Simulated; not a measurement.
# Na2Au: one candidate structure, part 4 of 4

Where does Na2Au go from the start given, cuprite type (Pn-3m, No. 224)?

DFT PBE, scalar-relativistic, plane waves, PAW. The steps go on from the part before.

### Step 8. The relaxation (the lower structure)


The input, input.yaml:

```yaml
crystal:
  lattice:
    - [-2.4439267592, 2.5024672173, 3.5754285288]
    - [2.4439267592, -2.5024672173, 3.5754285288]
    - [2.4439267592, 2.5024672173, -3.5754285288]
  atoms:
    - { symbol: Na, position: [0.7526575034, 0.7526575034, 0.0] }
    - { symbol: Na, position: [0.2473424966, 0.2473424966, 0.0] }
    - { symbol: Au, position: [0.5, 0.0, 0.5] }
basis:
  ecutwfc: 420
kpoints:
  mp_grid: { grid: [14, 14, 14] }
hamiltonian:
  xc: pbe
scf:
  occupations: { method: gaussian, width: 0.1 }
output:
  forces: true
  stress: true
  eigenvalues: true
relax:
  adjacent_minimum: "off"
  f_tol: 0.01
  max_steps: 80
  cell: { stress_tol: 0.05 }
```

Launch:

```sh
dft run input.yaml --threads 1 --pin off --max-ram 2560MiB --backend cpu --events-out ev --progress --plain --runs-dir out
```

Log:

```text
Warning: RAYON_NUM_THREADS=1 ignored (pool sized by the plan → 1); use --threads N
Engine: dft, x86_64-unknown-linux-gnu
Pseudopotentials: kind: paw
Pseudopotential: Na, paw, valence charge 9, recommended cutoff 420 eV (normal), Na.paw
Pseudopotential: Au, paw, valence charge 19, recommended cutoff 420 eV (normal), Au.paw
Functional definition: PBE
  parameter kappa = 0.804
  parameter beta = 0.06672455060314922
  exchange = pbe_x(kappa = kappa, mu = beta*pi^2/3)
  correlation = pbe_c(beta = beta)
Crystal: 3 atoms, lattice volume = 87.467 Å³
Basis set: ecut = 420 eV, 1731 PW (Γ), exchange–correlation on 72×72×72 points (8 copies of the dense FFT grid, shifted against one another)
Bands: 23, of which v1, the nominal top of the filled ones, is band 19 counted from 1 (18 counted from 0)
Symmetry: 8 space group operations
Space group: Immm (ITA 71), of the structure as read, at distance tolerance 4.4e-5 Å
k-points: 428 of 2744
Non-local potential: Na, projectors of the file, l = 0: 3, l = 1: 2, l = 2: 1
Non-local potential: Au, projectors of the file, l = 0: 3, l = 1: 2, l = 2: 2, l = 3: 1
PAW form: soft (Blöchl's): semilocal exchange-correlation on the pseudo side does not see the compensation charge
PAW one-centre angular grid: Na, 110 points (default); XC on 64 Gauss nodes
PAW one-centre angular grid: Au, 590 points (default); XC on 64 Gauss nodes
Initial density: superposition of atomic densities (neutral atoms: chi_scale 0, normalization atom), corrected by the library's trained network
Initial wavefunctions: pseudopotential atomic-orbital guess
Functional: x = pbe(κ = 0.804, μ = 0.2195149727645171), c = pbe(β = 0.06672455060314922)
SCF iter   1: F=—  HF=-16122.739287 eV  |F-HF|=—  |Δ(HF+E_count)|=         —  Δρ=3.48e-3  dr2=2.43e-2  ethr=1.77e-3  ⟨swp⟩=5.3  Hψ=37980  notcnv=0
preconditioner: auto → LDOS  [metal: Δε(μ)=0.003 eV  Ē_g=6.884 eV  σ=0.100 eV  W_gap=0.02  n_scr=14 (ndim 8)  ℏωp=14.3 eV  f_vac=0.134  D(μ)=2.17/eV (n_scr^D=14)  β→1.0]
SCF iter   2: F=—  HF=-16122.737351 eV  |F-HF|=—  |Δ(HF+E_count)|=   1.94e-3  Δρ=4.52e-3  dr2=1.77e-2  ethr=6.57e-5  ⟨swp⟩=2.0  Hψ=17882  notcnv=0  defer=105
SCF iter   3: F=—  HF=-16122.733220 eV  |F-HF|=—  |Δ(HF+E_count)|=   4.13e-3  Δρ=7.80e-4  dr2=8.43e-4  ethr=4.78e-5  ⟨swp⟩=2.0  Hψ=12228  notcnv=0  defer=105
SCF iter   4: F=—  HF=-16122.733284 eV  |F-HF|=—  |Δ(HF+E_count)|=   6.36e-5  Δρ=2.27e-4  dr2=6.85e-5  ethr=2.28e-6  ⟨swp⟩=1.9  Hψ=11917  notcnv=0  defer=105
SCF iter   5: F=—  HF=-16122.733265 eV  |F-HF|=—  |Δ(HF+E_count)|=   1.90e-5  Δρ=1.00e-4  dr2=4.66e-6  ethr=1.85e-7  ⟨swp⟩=2.0  Hψ=15130  notcnv=0  defer=105
SCF iter   6: F=—  HF=-16122.733264 eV  |F-HF|=—  |Δ(HF+E_count)|=   7.16e-7  Δρ=2.04e-5  dr2=3.73e-7  ethr=1.26e-8  ⟨swp⟩=2.0  Hψ=15283  notcnv=0  defer=105
SCF iter   7: F=-16122.733265 eV  HF=-16122.733265 eV  |F-HF|=2.44e-8  |Δ(HF+E_count)|=   5.77e-7  Δρ=3.85e-6  dr2=2.12e-8  ethr=2.70e-10  ⟨swp⟩=6.1  Hψ=38026  notcnv=0
SCF 1 converged in 7 iterations: F = -16122.733265 eV  dr2 = 2.12e-8
relax step   1: F+E_penalty+E_count = -16122.73326455 eV  Δ(F+E_penalty+E_count) = +0.000e0 eV  max|allowed force component| = 3.571e-3 eV/Å  Δτ_max = 0.0000 Å  P = +0.023 GPa  Ω = 87.467 Å³  (7 SCF iters, dr2 threshold 1.00e-7 eV, accepted)
Crystal: 3 atoms, lattice volume = 87.523 Å³
Basis set: ecut = 420 eV, 1739 PW (Γ), exchange–correlation on 72×72×72 points (8 copies of the dense FFT grid, shifted against one another)
Initial density: handed on by an earlier stage of this run
Initial wavefunctions: those handed on with the density
iter 1 solved again at ethr=3.77e-7 eV; its pass at ethr=3.10e-3 eV (dr2=1.40e-4 eV) is discarded
SCF iter   1: F=—  HF=-16122.733752 eV  |F-HF|=—  |Δ(HF+E_count)|=         —  Δρ=2.19e-4  dr2=2.81e-5  ethr=3.77e-7  ⟨swp⟩=2.2  Hψ=46664  notcnv=0
preconditioner: auto → LDOS  [metal: Δε(μ)=0.002 eV  Ē_g=7.000 eV  σ=0.100 eV  W_gap=0.01  n_scr=14 (ndim 8)  ℏωp=14.3 eV  f_vac=0.123  D(μ)=2.21/eV (n_scr^D=14)  β→1.0]
SCF iter   2: F=—  HF=-16122.733706 eV  |F-HF|=—  |Δ(HF+E_count)|=   4.59e-5  Δρ=7.94e-5  dr2=5.60e-6  ethr=7.60e-8  ⟨swp⟩=2.0  Hψ=17366  notcnv=0
SCF iter   3: F=—  HF=-16122.733705 eV  |F-HF|=—  |Δ(HF+E_count)|=   7.19e-7  Δρ=4.74e-5  dr2=2.35e-6  ethr=1.51e-8  ⟨swp⟩=2.0  Hψ=17781  notcnv=0
SCF iter   4: F=—  HF=-16122.733705 eV  |F-HF|=—  |Δ(HF+E_count)|=   5.91e-7  Δρ=9.85e-6  dr2=1.24e-7  ethr=6.34e-9  ⟨swp⟩=2.0  Hψ=12157  notcnv=0
SCF iter   5: F=-16122.733705 eV  HF=-16122.733705 eV  |F-HF|=2.65e-9  |Δ(HF+E_count)|=   6.47e-9  Δρ=2.91e-6  dr2=9.74e-9  ethr=2.81e-10  ⟨swp⟩=4.2  Hψ=30824  notcnv=0
SCF 2 converged in 5 iterations: F = -16122.733705 eV  dr2 = 9.74e-9
relax step   2: F+E_penalty+E_count = -16122.73370452 eV  Δ(F+E_penalty+E_count) = -4.400e-4 eV  max|allowed force component| = 1.791e-4 eV/Å  Δτ_max = 0.0012 Å  P = +0.012 GPa  Ω = 87.523 Å³  energy of the carried Pulay correction = -4.478e-6 eV  (5 SCF iters, dr2 threshold 1.04e-7 eV, accepted)
Crystal: 3 atoms, lattice volume = 87.638 Å³
Basis set: ecut = 420 eV, 1719 PW (Γ), exchange–correlation on 72×72×72 points (8 copies of the dense FFT grid, shifted against one another)
iter 1 solved again at ethr=1.06e-5 eV; its pass at ethr=3.10e-3 eV (dr2=3.93e-3 eV) is discarded
SCF iter   1: F=—  HF=-16122.736446 eV  |F-HF|=—  |Δ(HF+E_count)|=         —  Δρ=2.59e-3  dr2=3.86e-3  ethr=1.06e-5  ⟨swp⟩=1.7  Hψ=54203  notcnv=0
preconditioner: auto → LDOS  [metal: Δε(μ)=0.001 eV  Ē_g=6.997 eV  σ=0.100 eV  W_gap=0.01  n_scr=14 (ndim 8)  ℏωp=14.3 eV  f_vac=0.122  D(μ)=2.22/eV (n_scr^D=14)  β→1.0]
SCF iter   2: F=—  HF=-16122.734854 eV  |F-HF|=—  |Δ(HF+E_count)|=   1.59e-3  Δρ=5.39e-4  dr2=2.80e-4  ethr=1.04e-5  ⟨swp⟩=2.2  Hψ=16028  notcnv=0
SCF iter   3: F=—  HF=-16122.734763 eV  |F-HF|=—  |Δ(HF+E_count)|=   9.12e-5  Δρ=9.91e-5  dr2=9.65e-6  ethr=7.58e-7  ⟨swp⟩=2.0  Hψ=15199  notcnv=0
SCF iter   4: F=—  HF=-16122.734726 eV  |F-HF|=—  |Δ(HF+E_count)|=   3.69e-5  Δρ=8.17e-5  dr2=6.18e-6  ethr=2.61e-8  ⟨swp⟩=2.0  Hψ=17786  notcnv=0
SCF iter   5: F=—  HF=-16122.734724 eV  |F-HF|=—  |Δ(HF+E_count)|=   1.40e-6  Δρ=9.78e-6  dr2=9.82e-8  ethr=1.67e-8  ⟨swp⟩=2.0  Hψ=12324  notcnv=0
SCF iter   6: F=-16122.734724 eV  HF=-16122.734724 eV  |F-HF|=3.55e-9  |Δ(HF+E_count)|=   1.30e-7  Δρ=3.07e-6  dr2=8.32e-9  ethr=1.73e-10  ⟨swp⟩=5.2  Hψ=36609  notcnv=0
SCF 3 converged in 6 iterations: F = -16122.734724 eV  dr2 = 8.32e-9
relax step   3: F+E_penalty+E_count = -16122.73472436 eV  Δ(F+E_penalty+E_count) = -1.020e-3 eV  max|allowed force component| = 1.204e-2 eV/Å  Δτ_max = 0.0244 Å  P = -0.009 GPa  Ω = 87.638 Å³  energy of the carried Pulay correction = -1.454e-5 eV  (6 SCF iters, dr2 threshold 6.39e-8 eV, accepted)
Crystal: 3 atoms, lattice volume = 87.552 Å³
Basis set: ecut = 420 eV, 1687 PW (Γ), exchange–correlation on 72×72×72 points (8 copies of the dense FFT grid, shifted against one another)
iter 1 solved again at ethr=2.88e-6 eV; its pass at ethr=3.10e-3 eV (dr2=1.07e-3 eV) is discarded
SCF iter   1: F=—  HF=-16122.735280 eV  |F-HF|=—  |Δ(HF+E_count)|=         —  Δρ=1.25e-3  dr2=9.86e-4  ethr=2.88e-6  ⟨swp⟩=2.2  Hψ=47858  notcnv=0
preconditioner: auto → LDOS  [metal: Δε(μ)=0.012 eV  Ē_g=6.996 eV  σ=0.100 eV  W_gap=0.07  n_scr=14 (ndim 8)  ℏωp=14.3 eV  f_vac=0.122  D(μ)=2.22/eV (n_scr^D=14)  β→1.0]
SCF iter   2: F=—  HF=-16122.734837 eV  |F-HF|=—  |Δ(HF+E_count)|=   4.43e-4  Δρ=2.76e-4  dr2=6.54e-5  ethr=2.67e-6  ⟨swp⟩=2.0  Hψ=14652  notcnv=0
SCF iter   3: F=—  HF=-16122.734785 eV  |F-HF|=—  |Δ(HF+E_count)|=   5.19e-5  Δρ=9.29e-5  dr2=8.64e-6  ethr=1.77e-7  ⟨swp⟩=2.0  Hψ=15662  notcnv=0
SCF iter   4: F=—  HF=-16122.734780 eV  |F-HF|=—  |Δ(HF+E_count)|=   5.06e-6  Δρ=1.98e-5  dr2=2.40e-7  ethr=2.34e-8  ⟨swp⟩=2.0  Hψ=17119  notcnv=0
SCF iter   5: F=—  HF=-16122.734780 eV  |F-HF|=—  |Δ(HF+E_count)|=   3.43e-7  Δρ=5.30e-6  dr2=3.31e-8  ethr=6.48e-10  ⟨swp⟩=2.5  Hψ=15224  notcnv=0
SCF iter   6: F=-16122.734780 eV  HF=-16122.734780 eV  |F-HF|=3.74e-9  |Δ(HF+E_count)|=   2.59e-8  Δρ=3.14e-6  dr2=6.16e-9  ethr=2.45e-11  ⟨swp⟩=4.2  Hψ=33787  notcnv=0
the search or the solves at the SCF's close seem to have found levels that the self-consistency loop had missed (the run counts 6). By its estimate they hold under 1e-12 electrons; where the run keeps them, the occupations were computed again with them
SCF 4 converged in 6 iterations: F = -16122.734780 eV  dr2 = 6.16e-9
relax step   4: F+E_penalty+E_count = -16122.73478023 eV  Δ(F+E_penalty+E_count) = -5.587e-5 eV  max|allowed force component| = 1.167e-2 eV/Å  Δτ_max = 0.0131 Å  P = +0.009 GPa  Ω = 87.552 Å³  energy of the carried Pulay correction = -7.759e-6 eV  (6 SCF iters, dr2 threshold 9.06e-9 eV, accepted)
Crystal: 3 atoms, lattice volume = 87.609 Å³
iter 1 solved again at ethr=5.43e-7 eV; its pass at ethr=3.10e-3 eV (dr2=2.01e-4 eV) is discarded
SCF iter   1: F=—  HF=-16122.734982 eV  |F-HF|=—  |Δ(HF+E_count)|=         —  Δρ=5.59e-4  dr2=2.00e-4  ethr=5.43e-7  ⟨swp⟩=3.1  Hψ=49415  notcnv=0
preconditioner: auto → LDOS  [metal: Δε(μ)=0.024 eV  Ē_g=6.998 eV  σ=0.100 eV  W_gap=0.13  n_scr=14 (ndim 8)  ℏωp=14.3 eV  f_vac=0.122  D(μ)=2.22/eV (n_scr^D=14)  β→1.0]
SCF iter   2: F=—  HF=-16122.734899 eV  |F-HF|=—  |Δ(HF+E_count)|=   8.30e-5  Δρ=1.33e-4  dr2=1.56e-5  ethr=5.41e-7  ⟨swp⟩=2.0  Hψ=14871  notcnv=0
SCF iter   3: F=—  HF=-16122.734847 eV  |F-HF|=—  |Δ(HF+E_count)|=   5.15e-5  Δρ=5.71e-5  dr2=3.29e-6  ethr=4.23e-8  ⟨swp⟩=2.0  Hψ=16954  notcnv=0
SCF iter   4: F=—  HF=-16122.734848 eV  |F-HF|=—  |Δ(HF+E_count)|=   7.64e-7  Δρ=8.38e-6  dr2=4.19e-8  ethr=8.90e-9  ⟨swp⟩=2.0  Hψ=16949  notcnv=0
SCF iter   5: F=-16122.734848 eV  HF=-16122.734848 eV  |F-HF|=2.30e-9  |Δ(HF+E_count)|=   9.26e-8  Δρ=2.21e-6  dr2=6.90e-9  ethr=2.30e-11  ⟨swp⟩=4.9  Hψ=34849  notcnv=0
the search or the solves at the SCF's close seem to have found levels that the self-consistency loop had missed (the run counts 1). By its estimate they hold under 1e-12 electrons; where the run keeps them, the occupations were computed again with them
SCF 5 converged in 5 iterations: F = -16122.734848 eV  dr2 = 6.90e-9
relax step   5: F+E_penalty+E_count = -16122.73484810 eV  Δ(F+E_penalty+E_count) = -6.787e-5 eV  max|allowed force component| = 5.687e-4 eV/Å  Δτ_max = 0.0059 Å  P = -0.003 GPa  Ω = 87.609 Å³  energy of the carried Pulay correction = -1.218e-5 eV  (5 SCF iters, dr2 threshold 8.51e-9 eV, accepted)
Initial wavefunctions: pseudopotential atomic-orbital guess (no wavefunctions were taken with the density)
iter 1 solved again at ethr=7.66e-9 eV; its pass at ethr=3.10e-3 eV (dr2=2.83e-6 eV) is discarded
SCF iter   1: F=—  HF=-16122.733045 eV  |F-HF|=—  |Δ(HF+E_count)|=         —  Δρ=2.60e-4  dr2=2.19e-6  ethr=7.66e-9  ⟨swp⟩=4.7  Hψ=71099  notcnv=0
preconditioner: auto → LDOS  [metal: Δε(μ)=0.027 eV  Ē_g=6.997 eV  σ=0.100 eV  W_gap=0.15  n_scr=14 (ndim 8)  ℏωp=14.3 eV  f_vac=0.122  D(μ)=2.22/eV (n_scr^D=14)  β→1.0]
SCF iter   2: F=—  HF=-16122.734845 eV  |F-HF|=—  |Δ(HF+E_count)|=   1.80e-3  Δρ=1.60e-5  dr2=4.77e-7  ethr=5.92e-9  ⟨swp⟩=2.2  Hψ=15359  notcnv=0
SCF iter   3: F=—  HF=-16122.734845 eV  |F-HF|=—  |Δ(HF+E_count)|=   3.93e-7  Δρ=1.26e-5  dr2=1.47e-7  ethr=1.29e-9  ⟨swp⟩=2.0  Hψ=12640  notcnv=0
SCF iter   4: F=—  HF=-16122.734844 eV  |F-HF|=—  |Δ(HF+E_count)|=   1.70e-7  Δρ=7.24e-6  dr2=6.33e-8  ethr=3.98e-10  ⟨swp⟩=2.0  Hψ=17276  notcnv=0
SCF iter   5: F=—  HF=-16122.734845 eV  |F-HF|=—  |Δ(HF+E_count)|=   5.91e-7  Δρ=1.86e-6  dr2=4.11e-9  ethr=1.71e-10  ⟨swp⟩=2.0  Hψ=12513  notcnv=0
SCF iter   6: F=—  HF=-16122.734845 eV  |F-HF|=—  |Δ(HF+E_count)|=   1.32e-8  Δρ=4.63e-7  dr2=1.23e-10  ethr=1.11e-11  ⟨swp⟩=2.1  Hψ=15460  notcnv=0
SCF iter   7: F=-16122.734845 eV  HF=-16122.734845 eV  |F-HF|=4.91e-11  |Δ(HF+E_count)|=  2.44e-10  Δρ=9.68e-8  dr2=7.32e-12  ethr=1.00e-12  ⟨swp⟩=6.0  Hψ=41856  notcnv=0
SCF 6 converged in 7 iterations: F = -16122.734845 eV  dr2 = 7.32e-12
relax step   6: F+E_penalty+E_count = -16122.73484506 eV  Δ(F+E_penalty+E_count) = +3.043e-6 eV  max|allowed force component| = 5.777e-4 eV/Å  Δτ_max = 0.0000 Å  P = -0.003 GPa  Ω = 87.609 Å³  stress off target by 5.21e-3 GPa  SCF on the basis re-selected at this cell (its energy is not comparable with the rows above)  (7 SCF iters)
basis re-selected at this cell: Δ(F+E_penalty+E_count) = +3.043e-6 eV, ΔP = -0.000 GPa vs the last step (what re-selecting the basis moved, of the pressure what is left beyond the Pulay correction that the steps carried, after the strain that the cell walked since its last selection, with what the two solves' SCF thresholds leave and, on support functions, any second-order correction that the steps lacked; it is no measure of the basis error at this ecutwfc). This SCF's stress stands 5.21e-3 GPa from its target on what of the cell is left free (relax.cell.stress_tol is 5.00e-2 GPa) and its largest allowed force component is 5.78e-4 eV/Å (relax.f_tol is 1.00e-2 eV/Å): within both
SCF converged after 7 iterations
Free energy (F): -16122.734845 eV
Harris-Foulkes:  -16122.734845 eV  (|F-HF|=4.91e-11)
Internal energy: -16122.723727 eV  (E = F + TS)
E sigma→0 (E₀):  -16122.729286 eV
Entropy (-TS):   -0.011118 eV (-3.706 meV/atom)
Fermi energy:    5.090297 eV
--- Per-component energies (eV) ---
  E_band       = -907.149159
  E_kinetic    = 848.562928
  E_local      = -5851.117747  (includes V_loc(G=0)·N_el)
  E_nonlocal   = 303.163597
  E_hartree    = 2304.925299
  E_xc         = -305.717308
  E_vxc        = -374.798234  (∫ρ·V_xc dr)
  E_paw        = -10233.333233  (= ΣΔE_a)
  E_vpaw       = -442.811717  (= ΣTr[D̂ρ^β])
  E_aug_tail   = 0.001370  (compensation charges beyond the density's cutoff)
  E_ewald      = -3189.208634
  E_smearing   = -0.011118  (= −TS)
  E_closure    = -0.000000  (closes the sum)
  Σ components = -16122.734845   (vs F -16122.734845, Δ=0.00e0)
--- Forces (eV/Å), atoms counted from 1 ---
  atom   1  Na    -0.00000000    -0.00000000    -0.00057771
  atom   2  Na     0.00000000     0.00000000     0.00057771
  atom   3  Au    -0.00000000     0.00000000     0.00000000
  max |Σ_I F_I| component: 6.01e-28 eV/Å
--- Stress (GPa, compression-positive) ---
       -0.005043      -0.000000      -0.000000
       -0.000000      -0.005207       0.000000
       -0.000000       0.000000       0.000981
  P = ⅓ Tr σ = -0.0031 GPa (-0.031 kbar)
--- Band table (eV; the first three rows and the last of 428) ---
  k-point 0: bands = ["-99.9738", "-51.4194", "-51.4193", "-51.4192", "-47.3423", "-47.3380", "-19.2784", "-19.2782", "-19.2782", "-19.2502", "-19.2502", "-19.2502", "0.2270", "1.3117", "1.3117", "1.3119", "1.4610", "1.4616", "9.1138", "9.1172", "9.1177", "9.9821", "11.8173"]
  k-point 1: bands = ["-99.9739", "-51.4194", "-51.4193", "-51.4192", "-47.3422", "-47.3381", "-19.2786", "-19.2784", "-19.2765", "-19.2520", "-19.2500", "-19.2500", "0.2856", "1.3060", "1.3187", "1.3187", "1.4560", "1.4653", "8.5208", "8.9092", "8.9105", "10.6437", "11.6162"]
  k-point 2: bands = ["-99.9739", "-51.4194", "-51.4193", "-51.4192", "-47.3420", "-47.3383", "-19.2791", "-19.2789", "-19.2718", "-19.2572", "-19.2497", "-19.2497", "0.4584", "1.2898", "1.3386", "1.3387", "1.4424", "1.4761", "7.7142", "8.4624", "8.4636", "10.9642", "11.2142"]
  k-point 427: bands = ["-99.9739", "-51.4194", "-51.4194", "-51.4193", "-47.3407", "-47.3394", "-19.2875", "-19.2816", "-19.2816", "-19.2475", "-19.2475", "-19.2441", "1.1937", "1.2481", "1.4692", "1.4692", "1.5401", "2.2823", "4.6168", "6.9574", "6.9615", "8.1598", "10.0412"]
--- Relaxed structure (5 steps of the walk, 5 accepted, 1 SCFs on fresh bases) ---
  F+E_penalty+E_count = -16122.73484506 eV   max|allowed force component| = 5.777e-4 eV/Å   (the final SCF, on the basis selected at the relaxed cell)
  cell:  # Å, volume = 87.6091 Å³
    - [-2.4926396787064, 2.4935690885819213, 3.523776031377018]
    - [2.4926396787064, -2.4935690885819213, 3.523776031377018]
    - [2.4926396787064, 2.4935690885819213, -3.523776031377018]
  atoms:
    - { symbol: Na, position: [0.7500837799696869, 0.7500837799696869, -1.2789180314478218e-18] }
    - { symbol: Na, position: [0.24991622003031327, 0.24991622003031327, -1.5397576003460298e-19] }
    - { symbol: Au, position: [0.5000000000000001, -3.750597527189756e-19, 0.5000000000000001] }
```

Wall time 3.6 min (1 thread of Intel Xeon Platinum 8259CL at 2.50GHz (Skylake/Cascade Lake), shared host); peak memory 0.94 GiB.

The steps of the relaxation:

```
step  energy from step 1 (eV/cell)  largest force component (eV/Å)  pressure (GPa)  volume (Å³)
   1                        0.0000                          0.0036            0.02        87.47
   2                       -0.0004                          0.0002            0.01        87.52
   3                       -0.0015                          0.0120           -0.01        87.64
   4                       -0.0015                          0.0117            0.01        87.55
   5                       -0.0016                          0.0006            0.00        87.61
   6                       -0.0016                          0.0006            0.00        87.61
```

Step 1 is the start. Step 6 repeats the geometry before it on a plane-wave basis chosen anew for that cell, so its energy need not be comparable with the rows above.

Lengths and angles in the start's conventional setting:

|  | before | after | change |
| --- | --- | --- | --- |
| a (Å) | 4.888 | 4.985 | +2.0 % |
| b (Å) | 5.005 | 4.987 | -0.4 % |
| c (Å) | 7.151 | 7.048 | -1.4 % |
| volume (Å³/atom) | 29.16 | 29.20 | +0.2 % |
| shortest distance (Å) | 3.039 | 3.053 | +0.4 % |
| space group (0.01 Å) | Immm | Fm-3m | changed |

Forces and stress were held to the start's 8 operations: a distortion of lower symmetry was not tested.

### Step 9. Ranking

What follows sums up all 4 parts.

Formation energies count from the elements, computed with the same settings in runs not shown here.

```
candidate                          start  space group at the end  atoms  volume (Å³/atom)  energy above the lowest (meV/atom)  gap on the mesh (eV)  formation energy (eV/atom)
       A'             from a rattle test                   Fm-3m      3             29.20                                 0.0                  0.00                      -0.190
        A  cuprite type (Pn-3m, No. 224)                   Pn-3m      6             44.51                               276.7                  0.00                      +0.086
```

A' (Fm-3m) is lowest, 277 meV/atom under A. Other structures, not tried here, may lie lower. With -0.19 eV/atom the lowest lies under the elements, which doesn't yet make it stable against other compounds of them. The runs treat Au without spin-orbit coupling.
